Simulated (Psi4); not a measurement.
# BSiH4O2F (SMILES OB(F)O[SiH3]) at CAM-B3LYP/6-31G(d) (spherical functions)

Aim: the energy change on altering one bond length of BSiH4O2F at CAM-B3LYP/6-31G* (spherical functions), from 2 runs. 

The calculation is run with Psi4 1.11.

### 1 The molecule

BSiH4O2F has 9 atoms, charge 0, and is taken as a singlet. As SMILES, `OB(F)O[SiH3]`. The coordinates come from a PBE0-D4/def2-TZVP relaxation. This is one conformer, not always the lowest.

Bond lengths: O1–B2 1.359 Å, B2–F3 1.334 Å, B2–O4 1.348 Å, O4–Si5 1.655 Å, O1–H6 0.960 Å, Si5–H7 1.480 Å, Si5–H8 1.484 Å, Si5–H9 1.484 Å. Some angles: O1–B2–F3 120.0°, O1–B2–O4 121.1°, F3–B2–O4 118.9°, B2–O4–Si5 131.9°, B2–O1–H6 113.4°, O4–Si5–H7 106.4°, O4–Si5–H8 110.2°, O4–Si5–H9 110.2°, H7–Si5–H8 110.1°, H7–Si5–H9 110.1°.

### 2 A single-point energy at CAM-B3LYP/6-31G(d) (spherical functions)

Input file bfh4o2si.xyz:

```xyz
9
BFH4O2Si
O     -1.614100     0.556700     0.394000
B     -0.395400     1.157100     0.352700
F     -0.277300     2.450800     0.657900
O      0.708900     0.466900     0.006200
Si     0.934200    -1.114900    -0.425000
H     -2.322500     1.149900     0.654100
H      2.381900    -1.273900    -0.690900
H      0.154500    -1.427600    -1.647800
H      0.518200    -2.011000     0.681800
```

Input file run.py:

```python
import psi4

psi4.set_memory('2200 MB')
psi4.set_num_threads(1)
psi4.core.set_output_file('psi4.out', False)

with open('bfh4o2si.xyz') as f:
    atoms = ''.join(f.readlines()[2:])
mol = psi4.geometry('0 1\n' + atoms + 'symmetry c1\nno_reorient\nno_com')

options = {'basis': '6-31G*', 'puream': True, 'e_convergence': 1e-09, 'd_convergence': 1e-08, 'scf_type': 'pk', 'dft_radial_points': 99, 'dft_spherical_points': 590}
psi4.set_options(options)

result, w = psi4.energy("CAM-B3LYP", molecule=mol, return_wfn=True)
psi4.oeprop(w, "MULLIKEN_CHARGES", "QUADRUPOLE", "MAYER_INDICES", title="CAM-B3LYP")
print(f'total energy {result:.8f} hartree = {result * 27.211386:.5f} eV')
```

Started as:

```console
$ python run.py
```

psi4.out:

```text
[...]
  Running in c1 symmetry.
[...]
  Nuclear repulsion =  222.106225101530896
[...]
  Multiplicity = 1
[...]
  Nalpha       = 24
  Nbeta        = 24
[...]
    Number of basis functions: 82
[...]
   @RKS iter   1:  -566.89988306382952   -6.39572e-01   9.62038e-03 DIIS/ADIIS
[...]
   @RKS iter  11:  -567.12589182270381   -8.07177e-12   6.28563e-09 DIIS
[...]
    Orbital Energies [Eh]
    ---------------------
    Doubly Occupied:
       1A    -66.216558     2A    -24.760343     3A    -19.238526
       4A    -19.223931     5A     -6.913709     6A     -5.377276
       7A     -3.737376     8A     -3.734603     9A     -3.734584
      10A     -1.278463    11A     -1.122789    12A     -1.089175
      13A     -0.674535    14A     -0.637098    15A     -0.596956
      16A     -0.547209    17A     -0.532343    18A     -0.493359
      19A     -0.463557    20A     -0.456029    21A     -0.435800
      22A     -0.419225    23A     -0.389812    24A     -0.382003
[...]
  @RKS Final Energy:  -567.12589182270381
   => Energetics <=
    Nuclear Repulsion Energy =            222.1062251015308959
    One-Electron Energy =               -1225.7278979564207475
    Two-Electron Energy =                 476.9470402499198940
    DFT Exchange-Correlation Energy =     -40.4512592177339201
    Empirical Dispersion Energy =           0.0000000000000000
    VV10 Nonlocal Energy =                  0.0000000000000000
    Total Energy =                       -567.1258918227038066
[...]
 Multipole Moments:
 ------------------------------------------------------------------------------------
     Multipole            Electronic (a.u.)      Nuclear  (a.u.)        Total (a.u.)
 ------------------------------------------------------------------------------------
 L = 1.  Multiply by 2.5417464519 to convert [e a0] to [Debye]
 Dipole X            :         -4.4765455            3.9619998           -0.5145457
 Dipole Y            :        -32.0279426           31.8613494           -0.1665932
 Dipole Z            :         -7.3935145            7.4330487            0.0395342
 Magnitude           :                                                    0.5422855
 L = 2.  Multiply by 1.3450342976 to convert [e a0^2] to [Debye ang]
 Quadrupole XX       :       -202.2600453          178.2486221          -24.0114232
 Quadrupole XY       :        119.5985703         -123.1798975           -3.5813272
[...]
  Mulliken Charges: (a.u.)
   Center  Symbol    Alpha    Beta     Spin     Total
       1     O     4.29220  4.29220  0.00000 -0.58439
       2     B     2.19698  2.19698  0.00000  0.60604
       3     F     4.63450  4.63450  0.00000 -0.26900
       4     O     4.25147  4.25147  0.00000 -0.50295
       5    SI     6.71416  6.71416  0.00000  0.57168
       6     H     0.28614  0.28614  0.00000  0.42772
       7     H     0.54118  0.54118  0.00000 -0.08235
       8     H     0.54169  0.54169  0.00000 -0.08338
       9     H     0.54168  0.54168  0.00000 -0.08337
   Total alpha = 24.00000, Total beta = 24.00000, Total charge =  0.00000
[...]
```

On the terminal:

```text
total energy -567.12589182 hartree = -15432.28155 eV
```

Run time: 16 s. Hardware: 1 thread of Intel Xeon Platinum 8488C (Sapphire Rapids), shared host; peak memory 1.3 GiB.

### 3 The distorted shape

Input file bfh4o2si.dat:

```
memory 2.2 GB

molecule mol {
  0 1
  O     -2.31353878     1.34745221     1.89986640
  B     -0.01052955     2.48204377     1.82182071
  F      0.21264710     4.92678246     2.39856512
  O      2.07629501     1.17775480     1.16703060
  Si     2.50205030    -1.81141398     0.35218070
  H     -3.65222077     2.46843774     2.39138416
  H      5.23780681    -2.11188044    -0.15029748
  H      0.29196269    -2.69777302    -3.11389071
  H      1.71592423    -3.50479756     2.44372957
  units bohr
  symmetry c1
}

set globals {
  basis 6-31G*
  puream true
  e_convergence 1e-09
  d_convergence 1e-08
  scf_type pk
  dft_radial_points 99
  dft_spherical_points 590
}

e_tot = energy("cam-b3lyp")
```

Started as:

```console
$ psi4 -n 1 bfh4o2si.dat bfh4o2si.out
```

bfh4o2si.out:

```text
[...]
  Running in c1 symmetry.
[...]
  Nuclear repulsion =  219.717760316611418
[...]
  Multiplicity = 1
[...]
  Nalpha       = 24
  Nbeta        = 24
[...]
    Number of basis functions: 82
[...]
   @RKS iter   1:  -566.81841056611904   -7.16875e-01   9.65205e-03 DIIS/ADIIS
[...]
   @RKS iter  11:  -567.04989993538993   -2.30784e-11   8.43090e-09 DIIS
[...]
    Orbital Energies [Eh]
    ---------------------
    Doubly Occupied:
       1A    -66.259637     2A    -24.766894     3A    -19.243121
       4A    -19.240401     5A     -6.922380     6A     -5.413113
       7A     -3.773355     8A     -3.771759     9A     -3.770001
      10A     -1.284870    11A     -1.129832    12A     -1.101194
      13A     -0.683394    14A     -0.641542    15A     -0.602440
      16A     -0.547794    17A     -0.538115    18A     -0.499516
      19A     -0.469279    20A     -0.463229    21A     -0.441649
      22A     -0.420387    23A     -0.401164    24A     -0.329480
[...]
  @RKS Final Energy:  -567.04989993538993
   => Energetics <=
    Nuclear Repulsion Energy =            219.7177603166114181
    One-Electron Energy =               -1220.3433192561044507
    Two-Electron Energy =                 473.9295959907904034
    DFT Exchange-Correlation Energy =     -40.3539369866873727
    Empirical Dispersion Energy =           0.0000000000000000
    VV10 Nonlocal Energy =                  0.0000000000000000
    Total Energy =                       -567.0498999353899308
[...]
 Multipole Moments:
 ------------------------------------------------------------------------------------
     Multipole            Electronic (a.u.)      Nuclear  (a.u.)        Total (a.u.)
 ------------------------------------------------------------------------------------
 L = 1.  Multiply by 2.5417464519 to convert [e a0] to [Debye]
 Dipole X            :         -1.2036619            0.9278276           -0.2758344
 Dipole Y            :          7.7283884           -7.7376938           -0.0093054
 Dipole Z            :          3.1555640           -2.6632955            0.4922685
 Magnitude           :                                                    0.5643575
[...]
```

It took 16 s on 1 thread of Intel Xeon Platinum 8488C (Sapphire Rapids), shared host; peak memory 1.3 GiB.

### 4 What came out

At CAM-B3LYP/6-31G* (spherical functions):

| quantity | value |
| --- | --- |
| first shape: total energy | -567.12589 Eh |
| first shape: dipole moment | 1.38 D |
| first shape: HOMO energy | -10.39 eV |
| first shape: LUMO energy | 1.60 eV |
| first shape: HOMO–LUMO gap | 11.99 eV |
| distorted shape: total energy | -567.04990 Eh |
| distorted shape: dipole moment | 1.43 D |
| distorted shape: HOMO energy | -8.97 eV |
| distorted shape: LUMO energy | 0.24 eV |
| distorted shape: HOMO–LUMO gap | 9.21 eV |
| energy change with the Si5–H8 bond stretched from 1.484 to 2.225 Å | 2.068 eV |

What this shows: With the Si5–H8 bond stretched from 1.484 to 2.225 Å the energy rises by 2.07 eV (48 kcal/mol). The first shape isn't relaxed at this level, so the change isn't measured from a minimum.
